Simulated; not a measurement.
# MgZrO3: what a guessed cell relaxes into, part 3 of 3

The task: take a trial cell of MgZrO3 to zero force and stress.

DFT PBE, scalar-relativistic, plane waves, PAW. The steps go on from the part before.

## 5. Full relaxation

The end of the coarse run is made exact in the group found at a tolerance of 0.06 Å and reduced to its primitive cell.

The input, input.yaml:

```yaml
crystal:
  lattice:
    - [4.292277126, 0.0, 0.0]
    - [-2.146138563, 3.7172210312, 0.0]
    - [0.0, 0.0, 6.2994702432]
  atoms:
    - { symbol: Mg, position: [0.0, 0.0, 0.0] }
    - { symbol: Zr, position: [0.0, 0.0, 0.5] }
    - { symbol: O, position: [0.5, 0.0, 0.5] }
    - { symbol: O, position: [0.0, 0.5, 0.5] }
    - { symbol: O, position: [0.5, 0.5, 0.5] }
basis:
  ecutwfc: 420
kpoints:
  mp_grid: { grid: [12, 12, 6] }
hamiltonian:
  xc: pbe
scf:
  occupations: { method: gaussian, width: 0.1 }
output:
  forces: true
  stress: true
  eigenvalues: true
relax:
  adjacent_minimum: "off"
  f_tol: 0.01
  max_steps: 80
  cell: { stress_tol: 0.05 }
```

Launch:

```sh
$ dft run input.yaml --threads 1 --pin off --max-ram 2560MiB --backend cpu --events-out ev --progress --plain --runs-dir out
```

The program printed:

```text
Warning: RAYON_NUM_THREADS=1 ignored (pool sized by the plan → 1); use --threads N
Engine: dft, x86_64-unknown-linux-gnu
Pseudopotentials: kind: paw
Pseudopotential: Mg, paw, valence charge 10, recommended cutoff 420 eV (normal), Mg.paw
Pseudopotential: Zr, paw, valence charge 12, recommended cutoff 420 eV (normal), Zr.paw
Pseudopotential: O, paw, valence charge 6, recommended cutoff 420 eV (normal), O.paw
Functional definition: PBE
  parameter kappa = 0.804
  parameter beta = 0.06672455060314922
  exchange = pbe_x(kappa = kappa, mu = beta*pi^2/3)
  correlation = pbe_c(beta = beta)
Crystal: 5 atoms, lattice volume = 100.510 Å³
Basis set: ecut = 420 eV, 1971 PW (Γ), exchange–correlation on 60×60×90 points (8 copies of the dense FFT grid, shifted against one another)
Bands: 25, of which v1, the nominal top of the filled ones, is band 20 counted from 1 (19 counted from 0)
Symmetry: 24 space group operations
Space group: P6/mmm (ITA 191), of the structure as read, at distance tolerance 4.6e-5 Å
k-points: 76 of 864
Non-local potential: Mg, projectors of the file, l = 0: 3, l = 1: 2, l = 2: 1
Non-local potential: Zr, projectors of the file, l = 0: 3, l = 1: 2, l = 2: 2, l = 3: 2
Non-local potential: O, projectors of the file, l = 0: 2, l = 1: 2, l = 2: 1
PAW form: soft (Blöchl's): semilocal exchange-correlation on the pseudo side does not see the compensation charge
PAW one-centre angular grid: Mg, 110 points (default); XC on 64 Gauss nodes
PAW one-centre angular grid: Zr, 590 points (default); XC on 64 Gauss nodes
PAW one-centre angular grid: O, 110 points (default); XC on 64 Gauss nodes
Initial density: superposition of atomic densities (neutral atoms: chi_scale 0, normalization atom), corrected by the library's trained network
Initial wavefunctions: pseudopotential atomic-orbital guess
Functional: x = pbe(κ = 0.804, μ = 0.2195149727645171), c = pbe(β = 0.06672455060314922)
SCF iter   1: F=—  HF=-7806.648336 eV  |F-HF|=—  |Δ(HF+E_count)|=         —  Δρ=1.61e-2  dr2=4.31e-1  ethr=1.77e-3  ⟨swp⟩=5.3  Hψ=8257  notcnv=0
preconditioner: auto → LDOS  [metal: Δε(μ)=0.073 eV  Ē_g=8.295 eV  σ=0.100 eV  W_gap=0.38  n_scr=22 (ndim 8)  ℏωp=17.9 eV  f_vac=0.096  D(μ)=1.01/eV (n_scr^D=2)  β→1.0]
SCF iter   2: F=—  HF=-7806.633365 eV  |F-HF|=—  |Δ(HF+E_count)|=   1.50e-2  Δρ=1.82e-2  dr2=3.76e-1  ethr=1.08e-3  ⟨swp⟩=2.0  Hψ=3588  notcnv=0  defer=45
SCF iter   3: F=—  HF=-7806.580726 eV  |F-HF|=—  |Δ(HF+E_count)|=   5.26e-2  Δρ=3.25e-3  dr2=1.81e-2  ethr=9.41e-4  ⟨swp⟩=2.1  Hψ=2847  notcnv=0  defer=45
SCF iter   4: F=—  HF=-7806.578398 eV  |F-HF|=—  |Δ(HF+E_count)|=   2.33e-3  Δρ=5.64e-4  dr2=3.61e-4  ethr=4.52e-5  ⟨swp⟩=1.1  Hψ=2463  notcnv=0  defer=38
SCF iter   5: F=—  HF=-7806.578421 eV  |F-HF|=—  |Δ(HF+E_count)|=   2.34e-5  Δρ=1.10e-4  dr2=1.25e-5  ethr=9.02e-7  ⟨swp⟩=2.0  Hψ=2696  notcnv=0  defer=38
SCF iter   6: F=—  HF=-7806.578495 eV  |F-HF|=—  |Δ(HF+E_count)|=   7.37e-5  Δρ=2.26e-5  dr2=3.95e-7  ethr=3.13e-8  ⟨swp⟩=2.0  Hψ=3167  notcnv=0  defer=38
SCF iter   7: F=-7806.578495 eV  HF=-7806.578495 eV  |F-HF|=1.26e-8  |Δ(HF+E_count)|=   1.96e-7  Δρ=4.45e-6  dr2=2.53e-8  ethr=2.50e-10  ⟨swp⟩=6.9  Hψ=8090  notcnv=0
SCF 1 converged in 7 iterations: F = -7806.578495 eV  dr2 = 2.53e-8
relax step   1: F+E_penalty+E_count = -7806.57849510 eV  Δ(F+E_penalty+E_count) = +0.000e0 eV  max|allowed force component| = 6.513e-30 eV/Å  Δτ_max = 0.0000 Å  P = -0.059 GPa  Ω = 100.510 Å³  (7 SCF iters, dr2 threshold 1.00e-7 eV, accepted)
Crystal: 5 atoms, lattice volume = 100.558 Å³
Initial density: handed on by an earlier stage of this run
Initial wavefunctions: those handed on with the density
iter 1 solved again at ethr=1.75e-7 eV; its pass at ethr=3.10e-3 eV (dr2=6.99e-5 eV) is discarded
SCF iter   1: F=—  HF=-7806.578396 eV  |F-HF|=—  |Δ(HF+E_count)|=         —  Δρ=2.24e-4  dr2=6.67e-5  ethr=1.75e-7  ⟨swp⟩=2.5  Hψ=10097  notcnv=0
preconditioner: auto → LDOS  [metal: Δε(μ)=0.067 eV  Ē_g=8.636 eV  σ=0.100 eV  W_gap=0.35  n_scr=22 (ndim 8)  ℏωp=18.0 eV  f_vac=0.136  D(μ)=1.25/eV (n_scr^D=2)  β→1.0]
SCF iter   2: F=—  HF=-7806.578456 eV  |F-HF|=—  |Δ(HF+E_count)|=   5.98e-5  Δρ=1.79e-4  dr2=2.94e-5  ethr=1.67e-7  ⟨swp⟩=2.0  Hψ=2823  notcnv=0
SCF iter   3: F=—  HF=-7806.578450 eV  |F-HF|=—  |Δ(HF+E_count)|=   6.36e-6  Δρ=4.89e-5  dr2=2.77e-6  ethr=7.34e-8  ⟨swp⟩=2.0  Hψ=2810  notcnv=0
SCF iter   4: F=—  HF=-7806.578449 eV  |F-HF|=—  |Δ(HF+E_count)|=   4.05e-7  Δρ=1.06e-5  dr2=1.25e-7  ethr=6.94e-9  ⟨swp⟩=2.0  Hψ=2588  notcnv=0
SCF iter   5: F=-7806.578449 eV  HF=-7806.578449 eV  |F-HF|=5.17e-10  |Δ(HF+E_count)|=   8.09e-9  Δρ=1.00e-6  dr2=1.36e-9  ethr=1.39e-10  ⟨swp⟩=4.0  Hψ=6396  notcnv=0
SCF 2 converged in 5 iterations: F = -7806.578449 eV  dr2 = 1.36e-9
relax step   2: F+E_penalty+E_count = -7806.57844946 eV  Δ(F+E_penalty+E_count) = +4.564e-5 eV  max|allowed force component| = 6.094e-30 eV/Å  Δτ_max = 0.0000 Å  P = -0.001 GPa  Ω = 100.558 Å³  energy of the carried Pulay correction = -1.661e-4 eV  (5 SCF iters, dr2 threshold 5.58e-8 eV, accepted)
Crystal: 5 atoms, lattice volume = 100.660 Å³
iter 1 solved again at ethr=1.67e-7 eV; its pass at ethr=3.10e-3 eV (dr2=6.69e-5 eV) is discarded
SCF iter   1: F=—  HF=-7806.578149 eV  |F-HF|=—  |Δ(HF+E_count)|=         —  Δρ=2.07e-4  dr2=6.71e-5  ethr=1.67e-7  ⟨swp⟩=2.0  Hψ=10068  notcnv=0
preconditioner: auto → LDOS  [metal: Δε(μ)=0.065 eV  Ē_g=8.636 eV  σ=0.100 eV  W_gap=0.35  n_scr=22 (ndim 8)  ℏωp=18.0 eV  f_vac=0.136  D(μ)=1.25/eV (n_scr^D=2)  β→1.0]
SCF iter   2: F=—  HF=-7806.578212 eV  |F-HF|=—  |Δ(HF+E_count)|=   6.26e-5  Δρ=1.68e-4  dr2=2.92e-5  ethr=1.67e-7  ⟨swp⟩=2.0  Hψ=2823  notcnv=0
SCF iter   3: F=—  HF=-7806.578208 eV  |F-HF|=—  |Δ(HF+E_count)|=   3.81e-6  Δρ=4.59e-5  dr2=2.49e-6  ethr=7.31e-8  ⟨swp⟩=2.0  Hψ=2668  notcnv=0
SCF iter   4: F=—  HF=-7806.578204 eV  |F-HF|=—  |Δ(HF+E_count)|=   3.77e-6  Δρ=9.08e-6  dr2=1.02e-7  ethr=6.22e-9  ⟨swp⟩=2.1  Hψ=2501  notcnv=0
SCF iter   5: F=-7806.578204 eV  HF=-7806.578204 eV  |F-HF|=2.70e-10  |Δ(HF+E_count)|=   5.68e-9  Δρ=7.23e-7  dr2=4.58e-10  ethr=2.33e-11  ⟨swp⟩=3.0  Hψ=7986  notcnv=0
SCF 3 converged in 5 iterations: F = -7806.578204 eV  dr2 = 4.58e-10
relax step   3: F+E_penalty+E_count = -7806.57820419 eV  Δ(F+E_penalty+E_count) = +2.453e-4 eV  max|allowed force component| = 1.221e-29 eV/Å  Δτ_max = 0.0000 Å  P = -0.009 GPa  Ω = 100.660 Å³  energy of the carried Pulay correction = -4.365e-4 eV  (5 SCF iters, dr2 threshold 9.31e-9 eV, accepted)
Initial wavefunctions: pseudopotential atomic-orbital guess (no wavefunctions were taken with the density)
iter 1 solved again at ethr=3.05e-8 eV; its pass at ethr=3.10e-3 eV (dr2=1.22e-5 eV) is discarded
SCF iter   1: F=—  HF=-7806.578514 eV  |F-HF|=—  |Δ(HF+E_count)|=         —  Δρ=5.02e-5  dr2=1.03e-7  ethr=3.05e-8  ⟨swp⟩=3.4  Hψ=13866  notcnv=0
preconditioner: auto → LDOS  [metal: Δε(μ)=0.063 eV  Ē_g=8.635 eV  σ=0.100 eV  W_gap=0.34  n_scr=22 (ndim 8)  ℏωp=18.0 eV  f_vac=0.134  D(μ)=1.25/eV (n_scr^D=2)  β→1.0]
SCF iter   2: F=—  HF=-7806.578654 eV  |F-HF|=—  |Δ(HF+E_count)|=   1.40e-4  Δρ=5.66e-6  dr2=2.41e-8  ethr=2.58e-10  ⟨swp⟩=2.0  Hψ=2867  notcnv=0
SCF iter   3: F=—  HF=-7806.578654 eV  |F-HF|=—  |Δ(HF+E_count)|=   9.58e-9  Δρ=2.88e-6  dr2=7.49e-9  ethr=6.02e-11  ⟨swp⟩=2.0  Hψ=2792  notcnv=0
SCF iter   4: F=—  HF=-7806.578654 eV  |F-HF|=—  |Δ(HF+E_count)|=   5.70e-9  Δρ=7.06e-7  dr2=3.42e-10  ethr=1.87e-11  ⟨swp⟩=2.1  Hψ=2535  notcnv=0
SCF iter   5: F=-7806.578654 eV  HF=-7806.578654 eV  |F-HF|=7.28e-12  |Δ(HF+E_count)|=  1.27e-11  Δρ=1.21e-7  dr2=1.17e-11  ethr=1.00e-12  ⟨swp⟩=3.1  Hψ=7577  notcnv=0
SCF 4 converged in 5 iterations: F = -7806.578654 eV  dr2 = 1.17e-11
relax step   4: F+E_penalty+E_count = -7806.57865406 eV  Δ(F+E_penalty+E_count) = -4.499e-4 eV  max|allowed force component| = 1.850e-29 eV/Å  Δτ_max = 0.0000 Å  P = -0.001 GPa  Ω = 100.660 Å³  stress off target by 1.34e-2 GPa  SCF on the basis re-selected at this cell (its energy is not comparable with the rows above)  (5 SCF iters)
basis re-selected at this cell: Δ(F+E_penalty+E_count) = -4.499e-4 eV, ΔP = +0.008 GPa vs the last step (what re-selecting the basis moved, of the pressure what is left beyond the Pulay correction that the steps carried, after the strain that the cell walked since its last selection, with what the two solves' SCF thresholds leave and, on support functions, any second-order correction that the steps lacked; it is no measure of the basis error at this ecutwfc). This SCF's stress stands 1.34e-2 GPa from its target on what of the cell is left free (relax.cell.stress_tol is 5.00e-2 GPa) and its largest allowed force component is 1.85e-29 eV/Å (relax.f_tol is 1.00e-2 eV/Å): within both
SCF converged after 5 iterations
Free energy (F): -7806.578654 eV
Harris-Foulkes:  -7806.578654 eV  (|F-HF|=7.28e-12)
Internal energy: -7806.572409 eV  (E = F + TS)
E sigma→0 (E₀):  -7806.575531 eV
Entropy (-TS):   -0.006245 eV (-1.249 meV/atom)
Fermi energy:    4.810253 eV
--- Per-component energies (eV) ---
  E_band       = -649.674916
  E_kinetic    = 922.411404
  E_local      = -4844.963261  (includes V_loc(G=0)·N_el)
  E_nonlocal   = 318.480473
  E_hartree    = 1836.117335
  E_xc         = -407.838726
  E_vxc        = -505.144937  (∫ρ·V_xc dr)
  E_paw        = -3717.505262  (= ΣΔE_a)
  E_vpaw       = -212.700056  (= ΣTr[D̂ρ^β])
  E_aug_tail   = 0.006860  (compensation charges beyond the density's cutoff)
  E_ewald      = -1913.281232
  E_smearing   = -0.006245  (= −TS)
  E_closure    = -0.000000  (closes the sum)
  Σ components = -7806.578654   (vs F -7806.578654, Δ=0.00e0)
--- Forces (eV/Å), atoms counted from 1 ---
  atom   1  Mg     0.00000000     0.00000000     0.00000000
  atom   2  Zr     0.00000000    -0.00000000     0.00000000
  atom   3  O      0.00000000     0.00000000     0.00000000
  atom   4  O     -0.00000000    -0.00000000     0.00000000
  atom   5  O     -0.00000000    -0.00000000     0.00000000
  max |Σ_I F_I| component: 2.42e-29 eV/Å
--- Stress (GPa, compression-positive) ---
       -0.008555      -0.000000      -0.000000
       -0.000000      -0.008555      -0.000000
       -0.000000      -0.000000       0.013386
  P = ⅓ Tr σ = -0.0012 GPa (-0.012 kbar)
--- Band table (eV; the first three rows and the last of 76) ---
  k-point 0: bands = ["-71.8207", "-44.2401", "-38.6014", "-38.6014", "-38.5474", "-22.4003", "-22.3044", "-22.3044", "-15.1263", "-12.1433", "-12.1433", "-1.9899", "0.1885", "0.5557", "0.5557", "1.5024", "3.0169", "3.0169", "3.7977", "6.0064", "6.0064", "6.5496", "6.5496", "7.0137", "7.1061"]
  k-point 1: bands = ["-71.8207", "-44.2401", "-38.6014", "-38.6014", "-38.5474", "-22.4005", "-22.3044", "-22.3044", "-15.1262", "-12.1433", "-12.1433", "-1.9896", "0.0953", "0.5561", "0.5561", "1.7542", "3.0158", "3.0158", "3.7979", "5.7802", "6.0066", "6.0066", "6.5268", "6.5268", "8.3584"]
  k-point 2: bands = ["-71.8207", "-44.2401", "-38.6014", "-38.6014", "-38.5473", "-22.4008", "-22.3044", "-22.3044", "-15.1260", "-12.1432", "-12.1432", "-1.9892", "-0.0441", "0.5565", "0.5565", "2.3414", "3.0130", "3.0130", "3.7972", "4.6293", "6.0062", "6.0062", "6.4829", "6.4829", "9.3394"]
  k-point 75: bands = ["-71.8207", "-44.2352", "-38.6017", "-38.6017", "-38.5473", "-22.5200", "-22.5200", "-22.3916", "-13.0930", "-13.0930", "-12.0505", "-0.4893", "-0.4747", "-0.4747", "0.7915", "0.7915", "2.6294", "2.6294", "2.7541", "4.6013", "4.7249", "4.7941", "6.6571", "6.6571", "8.5875"]
--- Relaxed structure (3 steps of the walk, 3 accepted, 1 SCFs on fresh bases) ---
  F+E_penalty+E_count = -7806.57865406 eV   max|allowed force component| = 1.850e-29 eV/Å   (the final SCF, on the basis selected at the relaxed cell)
  cell:  # Å, volume = 100.6604 Å³
    - [4.290006216333453, -2.8447547599212428e-33, 0.0]
    - [-2.1450031081667267, 3.715254365737931, 1.3937240327774693e-19]
    - [0.0, 2.361905035515585e-19, 6.315567585573737]
  atoms:
    - { symbol: Mg, position: [-1.725995566810797e-36, -6.476376869382042e-37, 0.0] }
    - { symbol: Zr, position: [0.0, 0.0, 0.49999999999999994] }
    - { symbol: O, position: [0.5, 6.018531076210112e-36, 0.49999999999999994] }
    - { symbol: O, position: [5.549525793834297e-17, 0.5000000000000001, 0.49999999999999994] }
    - { symbol: O, position: [0.5, 0.5000000000000001, 0.49999999999999994] }
```

Run time: 16 s. Hardware: 1 thread of AMD EPYC 9R45 (Zen 5), shared host; peak memory 0.51 GiB.

Step by step:

| step | energy from step 1 (eV/cell) | largest force component (eV/Å) | pressure (GPa) | volume (Å³) |
| --- | --- | --- | --- | --- |
| 1 | 0.0000 | 0.0000 | -0.06 | 100.51 |
| 2 | 0.0000 | 0.0000 | 0.00 | 100.56 |
| 3 | 0.0003 | 0.0000 | -0.01 | 100.66 |
| 4 | -0.0002 | 0.0000 | 0.00 | 100.66 |

Step 1 is the start. Step 4 repeats the geometry before it on a plane-wave basis chosen anew for that cell, so its energy need not be comparable with the rows above.

|  | before | after | change |
| --- | --- | --- | --- |
| a (Å) | 4.292 | 4.290 | -0.1 % |
| b (Å) | 4.292 | 4.290 | -0.1 % |
| c (Å) | 6.299 | 6.316 | +0.3 % |
| volume (Å³/atom) | 20.10 | 20.13 | +0.1 % |
| shortest distance (Å) | 2.146 | 2.145 | -0.1 % |
| space group (0.01 Å) | P6/mmm | P6/mmm | same |

Forces and stress were held to the start's 24 operations: a distortion of lower symmetry was not tested.

## 6. Changing settings: mp_grid.grid [8, 8, 4], preconditioner kerker

The input, input.yaml:

```yaml
crystal:
  lattice:
    - [4.2900062163, 0.0, 0.0]
    - [-2.1450031082, 3.7152543657, 0.0]
    - [0.0, 0.0, 6.3155675856]
  atoms:
    - { symbol: Mg, position: [0.0, 0.0, 0.0] }
    - { symbol: Zr, position: [0.0, 0.0, 0.5] }
    - { symbol: O, position: [0.5, 0.0, 0.5] }
    - { symbol: O, position: [0.0, 0.5, 0.5] }
    - { symbol: O, position: [0.5, 0.5, 0.5] }
basis:
  ecutwfc: 420
kpoints:
  mp_grid: { grid: [8, 8, 4] }
hamiltonian:
  xc: pbe
scf:
  occupations: { method: gaussian, width: 0.1 }
  mixing: { preconditioner: kerker }
output:
  forces: true
  eigenvalues: true
  stress: true
```

Launch:

```sh
$ dft run input.yaml --threads 1 --pin off --max-ram 2560MiB --backend cpu --events-out ev --progress --plain --runs-dir out
```

The program printed, shortened:

```text
Warning: RAYON_NUM_THREADS=1 ignored (pool sized by the plan → 1); use --threads N
[...]
[... 5 set-up lines as earlier in the session ...]
[...]
Crystal: 5 atoms, lattice volume = 100.660 Å³
[...]
  atom   2  Zr     0.00000000    -0.00000000     0.00000000
  atom   3  O      0.00000000     0.00000000     0.00000000
  atom   4  O      0.00000000    -0.00000000     0.00000000
  atom   5  O     -0.00000000    -0.00000000     0.00000000
[...]
--- Stress (GPa, compression-positive) ---
        0.039461       0.000000       0.000000
        0.000000       0.039461       0.000000
        0.000000       0.000000      -0.087548
  P = ⅓ Tr σ = -0.0029 GPa (-0.029 kbar)
--- Band table (eV; the first three rows and the last of 30) ---
[... band rows left out ...]
[...]
```

Run time: 2 s. Hardware: 1 thread of AMD EPYC 9R45 (Zen 5), shared host; peak memory 0.4 GiB.

| run | ending | energy change | pressure (GPa) | gap (eV) | force (eV/Å) | cycles | time |
| --- | --- | --- | --- | --- | --- | --- | --- |
| step 5 | converged | 0 | 0.0 | 0.00 | 0.00 | - | 16 s |
| variant | converged | -3.1 meV/atom | 0.0 | 0.00 | 0.00 | 11 | 2 s |

Changing the k-point mesh and mixing moves the energy by -3.1 meV/atom. Sampling errors of the energy have no fixed sign. Of the settings changed, the mesh is the one that moves energies this far. These settings are too coarse to quote as the system's properties.

## 7. What came out

What follows sums up all 3 parts. Changes of volume or cell count from the first structure of part 1.

| quantity | value |
| --- | --- |
| symmetry at the end (tolerance 0.05 Å) | space group P6/mmm (No. 191) |
| conventional cell | a = 4.290 Å, b = 4.290 Å, c = 6.316 Å, α = 90.00°, β = 90.00°, γ = 120.00° |
| volume | 20.13 Å³/atom |
| energy over the elements (uncorrected; H, N, O, F and Cl as molecules) | -0.81 eV/atom |
| gap on the mesh | none (metal) |

In words: The symmetry goes from space group P-62m (No. 189) to space group P6/mmm (No. 191), and the volume per atom grows by 45.9 % from the first guess. A negative formation energy is needed for stability but isn't enough; other structures and compounds were not set against it here. No finished test with a distortion of lower symmetry is shown, so the end may be a saddle point. Other magnetic orders were not searched.
